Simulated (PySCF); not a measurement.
# CH₁₀GeOSi₂: a tour of settings, part 2 of 2

PySCF 2.14.0. Atoms count from 0.

### 4 Nuclear shieldings: HSE06/aug-pcSseg-1

Job settings and geometry (Å):

```
{"job": {"kind": "nmr", "xc": "HSE06", "basis": "aug-pcSseg-1", "pop": true, "scf": {"guess": "huckel", "conv": 1e-11}}, "charge": 0, "multiplicity": 1}
C     -2.754860    -0.309038     0.008049
Si    -1.214511     0.779314    -0.211839
Si     0.694917    -0.528894    -0.211412
O      0.431124    -1.536088     1.046905
Ge     2.724770     0.613970     0.119074
H     -3.668434     0.278072     0.024866
H     -2.839637    -1.028427    -0.801783
H     -2.703193    -0.868658     0.937501
H     -1.341989     1.513310    -1.482409
H     -1.217941     1.801087     0.849097
H      0.905605    -1.365622    -1.409334
H      1.084431    -2.160869     1.351463
H      3.831911     0.336148    -0.861648
H      3.418915     0.371501     1.435750
H      2.644477     2.112185     0.075246
```

Method: GIAO HSE06/aug-pcSseg-1 NMR shielding, non-relativistic, gas phase.

What it wrote:

```text
final grid: 113032 points
cycle   1  E = -2773.3975916832  dE = -4.540e-01  |g| = 2.084e+00  |ddm| = 6.289e+00
cycle   2  E = -2771.0898363934  dE =  2.308e+00  |g| = 2.839e+00  |ddm| = 1.121e+01
cycle   3  E = -2774.3936486096  dE = -3.304e+00  |g| = 5.821e-01  |ddm| = 1.027e+01
cycle   4  E = -2774.5028472362  dE = -1.092e-01  |g| = 2.538e-01  |ddm| = 2.211e+00
cycle   5  E = -2774.5203837063  dE = -1.754e-02  |g| = 9.776e-02  |ddm| = 6.530e-01
cycle   6  E = -2774.5215102148  dE = -1.127e-03  |g| = 2.830e-02  |ddm| = 1.377e-01
cycle   7  E = -2774.5216484441  dE = -1.382e-04  |g| = 1.054e-02  |ddm| = 6.386e-02
cycle   8  E = -2774.5216690931  dE = -2.065e-05  |g| = 2.916e-03  |ddm| = 1.730e-02
cycle   9  E = -2774.5216708600  dE = -1.767e-06  |g| = 4.666e-04  |ddm| = 5.255e-03
cycle  10  E = -2774.5216709237  dE = -6.366e-08  |g| = 1.037e-04  |ddm| = 1.216e-03
cycle  11  E = -2774.5216709145  dE =  9.161e-09  |g| = 2.145e-05  |ddm| = 3.443e-04
cycle  12  E = -2774.5216709147  dE = -1.660e-10  |g| = 5.100e-06  |ddm| = 8.531e-05
cycle  13  E = -2774.5216709147  dE = -9.095e-12  |g| = 1.564e-06  |ddm| = 1.783e-05
converged SCF energy = -2774.5216709147

GIAO shielding tensors (ppm)
atom      isotropic    diamagn.    paramagn.     s11        s22        s33       span
  0 C      196.299     279.121     -82.822    190.041    197.539    201.318     11.277
  1 Si     419.518     877.889    -458.371    389.102    405.218    464.235     75.133
  2 Si     358.174     872.575    -514.401    279.846    329.848    464.827    184.981
  3 O      325.721     407.123     -81.402    270.632    336.876    369.655     99.023
  4 Ge    1710.997    2760.305   -1049.308   1655.882   1706.467   1770.641    114.759
  5 H       31.296      31.416      -0.120     26.476     28.043     39.370     12.895
  6 H       31.519      33.770      -2.251     26.848     28.938     38.771     11.923
  7 H       31.178      34.583      -3.405     26.239     29.668     37.629     11.390
  8 H       27.740      28.488      -0.749     24.202     26.325     32.692      8.490
  9 H       27.485      28.327      -0.842     23.662     26.609     32.185      8.522
 10 H       25.313      25.034       0.279     22.330     24.318     29.290      6.960
 11 H       31.371      33.843      -2.472     22.346     26.700     45.067     22.721
 12 H       28.409      30.443      -2.033     21.822     22.660     40.747     18.925
 13 H       28.432      31.469      -3.037     22.151     22.952     40.192     18.041
 14 H       28.578      30.569      -1.991     21.670     23.780     40.282     18.612
```

It took 78 s on 1 thread of Arm Neoverse V2, shared host; peak memory 1.3 GiB.

In short: δ C0 -9.7, Si2 -11.9, Si1 -73.3, O3 -0.9, H10 6.35, H9 4.18 ppm.

### 5 Excited states and response: HCTH407/def2-SVPD

Settings changed since step 4:

```diff
@@ -1,2 +1,2 @@
-{"job": {"kind": "nmr", "xc": "HSE06", "basis": "aug-pcSseg-1", "pop": true, "scf": {"guess": "huckel", "conv": 1e-11}}, "charge": 0, "multiplicity": 1}
+{"job": {"kind": "uv", "xc": "HCTH407", "basis": "def2-SVPD", "nstates": 6, "ntriplets": 5, "tda": false, "scf": {"conv": 1e-07}}, "charge": 0, "multiplicity": 1}
 C     -2.754860    -0.309038     0.008049
```

Method: TDDFT HCTH407/def2-SVPD, vertical, gas phase, core orbitals frozen in the response.

What it wrote:

```text
final grid: 113032 points
cycle   1  E = -2775.8655994067  dE = -3.994e-01  |g| = 9.056e-01  |ddm| = 4.818e+00
cycle   2  E = -2775.0024314198  dE =  8.632e-01  |g| = 2.142e+00  |ddm| = 2.891e+00
cycle   3  E = -2776.0231575510  dE = -1.021e+00  |g| = 2.223e-01  |ddm| = 2.307e+00
cycle   4  E = -2776.0334504045  dE = -1.029e-02  |g| = 1.320e-01  |ddm| = 4.698e-01
cycle   5  E = -2776.0376945652  dE = -4.244e-03  |g| = 3.021e-02  |ddm| = 1.699e-01
cycle   6  E = -2776.0380258110  dE = -3.312e-04  |g| = 5.302e-03  |ddm| = 5.684e-02
cycle   7  E = -2776.0380345455  dE = -8.734e-06  |g| = 1.689e-03  |ddm| = 1.218e-02
cycle   8  E = -2776.0380353967  dE = -8.512e-07  |g| = 3.809e-04  |ddm| = 3.363e-03
cycle   9  E = -2776.0380354204  dE = -2.371e-08  |g| = 1.017e-04  |ddm| = 7.410e-04
converged SCF energy = -2776.0380354204

Static polarisability (au): isotropic 111.516, principal 91.742 101.039 141.767

Singlet excitations
state   eV       nm        f      main configurations
  1   5.1813    239.3   0.01660   H->L 0.98
  2   5.6009    221.4   0.00543   H-1->L 0.98
  3   6.0159    206.1   0.10848   H->L+1 0.87
  4   6.3126    196.4   0.01359   H->L+3 0.95
  5   6.3326    195.8   0.02126   H->L+2 0.50, H-1->L+1 0.37
  6   6.4201    193.1   0.02202   H-1->L+1 0.34, H-2->L 0.22, H->L+2 0.21

Triplet excitations (Tamm-Dancoff, eV): 4.7662 5.2818 5.5121 5.9127 6.0068
```

Run time: 28 s. Hardware: 1 thread of Arm Neoverse V2, shared host; peak memory 0.77 GiB.

The orbitals next to the gap, with their largest atomic shares:

```tsv
orbital	eV	atoms
HOMO−3	-8.16	Ge4 36 %, H12 23 %, H13 16 %
HOMO−2	-8.08	C0 25 %, Si1 19 %, Ge4 14 %
HOMO−1	-7.22	O3 24 %, Si2 23 %, H10 16 %
HOMO	-6.76	Ge4 25 %, Si2 24 %, O3 18 %
LUMO	-1.74	Si2 28 %, Ge4 18 %, O3 13 %
LUMO+1	-0.99	Si2 22 %, Si1 19 %, Ge4 17 %
LUMO+2	-0.59	Ge4 32 %, Si2 20 %, Si1 9 %
```

With each of the 6 states as a Gaussian band of 0.4 eV half-width at 1/e, the curve within the window shown has maxima at 203 nm (ε 5,700) L/(mol cm). Beyond the last state computed it falls off for lack of states. The curve at chosen wavelengths:

```
 nm  ε (L/mol/cm)
184          1238
187          2023
191          3284
194          4240
198          5265
201          5683
205          5639
208          5181
212          4199
215          3371
218          2607
222          1813
225          1412
229          1093
232           964
236           861
239           798
242           729
246           621
249           530
253           408
256           322
260           224
263           165
267           105
270            72
```

Further results of this job:

```tsv
property	computed
dipole moment (D)	1.32
polarisability (Å³)	16.52
HOMO–LUMO gap (eV)	5.03
−ε(HOMO) (eV)	6.76
```

### 6 Nuclear shieldings: OPBE/def2-SVP

Settings changed since step 5:

```diff
@@ -1,2 +1,2 @@
-{"job": {"kind": "uv", "xc": "HCTH407", "basis": "def2-SVPD", "nstates": 6, "ntriplets": 5, "tda": false, "scf": {"conv": 1e-07}}, "charge": 0, "multiplicity": 1}
+{"job": {"kind": "nmr", "xc": "OPBE", "basis": "def2-SVP", "pop": true, "scf": {"guess": "atom"}}, "charge": 0, "multiplicity": 1}
 C     -2.754860    -0.309038     0.008049
```

Level: GIAO OPBE/def2-SVP NMR shielding, non-relativistic, gas phase.

What it wrote:

```text
final grid: 113032 points
cycle   1  E = -2774.9565396326  dE =  8.665e-01  |g| = 1.203e+00  |ddm| = 3.863e+00
cycle   2  E = -2773.8204097610  dE =  1.136e+00  |g| = 2.429e+00  |ddm| = 3.992e+00
cycle   3  E = -2775.2450359023  dE = -1.425e+00  |g| = 3.870e-01  |ddm| = 3.441e+00
cycle   4  E = -2775.2794642711  dE = -3.443e-02  |g| = 1.761e-01  |ddm| = 5.994e-01
cycle   5  E = -2775.2864442242  dE = -6.980e-03  |g| = 4.228e-02  |ddm| = 1.980e-01
cycle   6  E = -2775.2871232844  dE = -6.791e-04  |g| = 1.015e-02  |ddm| = 7.367e-02
cycle   7  E = -2775.2871530433  dE = -2.976e-05  |g| = 2.657e-03  |ddm| = 1.385e-02
cycle   8  E = -2775.2871541367  dE = -1.093e-06  |g| = 6.735e-04  |ddm| = 2.502e-03
cycle   9  E = -2775.2871542529  dE = -1.162e-07  |g| = 1.131e-04  |ddm| = 9.203e-04
cycle  10  E = -2775.2871542572  dE = -4.262e-09  |g| = 3.657e-05  |ddm| = 2.227e-04
cycle  11  E = -2775.2871542577  dE = -5.384e-10  |g| = 1.266e-05  |ddm| = 8.172e-05
converged SCF energy = -2775.2871542577

GIAO shielding tensors (ppm)
atom      isotropic    diamagn.    paramagn.     s11        s22        s33       span
  0 C      202.946     247.972     -45.026    198.057    204.610    206.171      8.114
  1 Si     465.890     882.622    -416.732    435.650    450.601    511.419     75.769
  2 Si     416.275     881.899    -465.624    345.247    392.983    510.595    165.348
  3 O      339.012     383.199     -44.187    278.473    352.271    386.293    107.820
  4 Ge    1755.605    2755.168    -999.563   1705.344   1748.473   1812.997    107.652
  5 H       31.435      28.211       3.224     26.581     28.143     39.580     12.999
  6 H       31.591      30.168       1.423     26.992     29.135     38.646     11.654
  7 H       31.275      30.490       0.785     26.266     29.861     37.698     11.432
  8 H       27.812      30.507      -2.695     24.382     26.508     32.546      8.164
  9 H       27.536      30.800      -3.264     23.777     26.697     32.134      8.357
 10 H       25.293      30.265      -4.972     22.351     24.285     29.244      6.893
 11 H       32.031      31.432       0.599     23.196     27.743     45.155     21.959
 12 H       28.487      28.355       0.132     22.047     22.771     40.643     18.597
 13 H       28.494      28.680      -0.186     22.237     23.092     40.154     17.916
 14 H       28.642      29.054      -0.412     21.838     23.850     40.238     18.399
```

It took 18 s on 1 thread of Arm Neoverse V2, shared host; peak memory 0.73 GiB.

This run: δ C0 -7.5, Si2 -22.8, Si1 -72.4, O3 1.6, H10 6.48, H9 4.24 ppm.

### 7 Run by run: NMR shifts

Shifts (ppm) of some atoms, chosen among heavy atoms and hydrogens apart, with basis size and wall time:

```tsv
run	C0	H10	H8	H11	Si2	Si1	O3	functions	time
mPW1PW91/pcSseg-1	-9.9	6.14	3.81	0.29	-13.2	-74.2	-0.8	173	21 s
HSE06/aug-pcSseg-1	-9.7	6.35	3.93	0.30	-11.9	-73.3	-0.9	258	78 s
OPBE/def2-SVP	-7.5	6.48	3.97	-0.25	-22.8	-72.4	1.6	146	18 s
```

### 8 Results

This closing draws on all 2 parts.

| quantity | value |
| --- | --- |
| 13C shifts against TMS (mPW1PW91/pcSseg-1) | -9.9 ppm |
| 1H shifts against TMS (mPW1PW91/pcSseg-1, means over atoms taken as alike) | 6.14, 4.09, 3.81, 3.10, 0.42, 0.29 ppm |
| 29Si shifts against TMS (mPW1PW91/pcSseg-1) | -13.2, -74.2 ppm |
| 17O shifts against H2O (mPW1PW91/pcSseg-1) | -0.8 ppm |
| shieldings of Ge (mPW1PW91/pcSseg-1) | Ge4 1710.2 ppm |
| largest coupling of the table (PBE0/6-31G*) | 1J(Si,H) Si1–H9, -172.8 Hz |
| lowest singlet (HCTH407/def2-SVPD) | 5.18 eV (239 nm), f = 0.017 |
| brightest single state of those computed | state 3, 6.02 eV, f = 0.108 |
| lowest triplet | 4.77 eV |
| range of the shift of Si2 | -22.8 to -11.9 ppm |

What this shows: Single values in the summary come from the first run of each kind that ended normally (mPW1PW91/pcSseg-1; PBE0/6-31G*; HCTH407/def2-SVPD), which need not be the best level. At mPW1PW91/pcSseg-1: The widest tensor belongs to Si2: span 181 ppm, with a paramagnetic part of -518 ppm. In the run at PBE0/6-31G*, the largest coupling of the table is Si1–H9, -172.8 Hz, of which the Fermi-contact term gives -172.9 Hz. Couplings across rotatable bonds belong to this one conformer; where others are populated, the observed values are averages. The lowest singlet, at 5.18 eV, is HOMO→LUMO 0.98 and is weak; of the 6 states computed, the strongest absorption comes from state 3 at 6.02 eV. The lowest triplet lies 0.42 eV below the lowest singlet (triplets in Tamm-Dancoff, singlets in full TDDFT). Among the atoms with a shift in every run: In ppm, Si2 moves most: its shift spreads over 10.8 ppm, from -22.8 (OPBE/def2-SVP) to -11.9 (HSE06/aug-pcSseg-1). Spin-orbit coupling is left out, which matters for shieldings and couplings at and beside the heavy atoms. Couplings from bases without tight functions are rough.
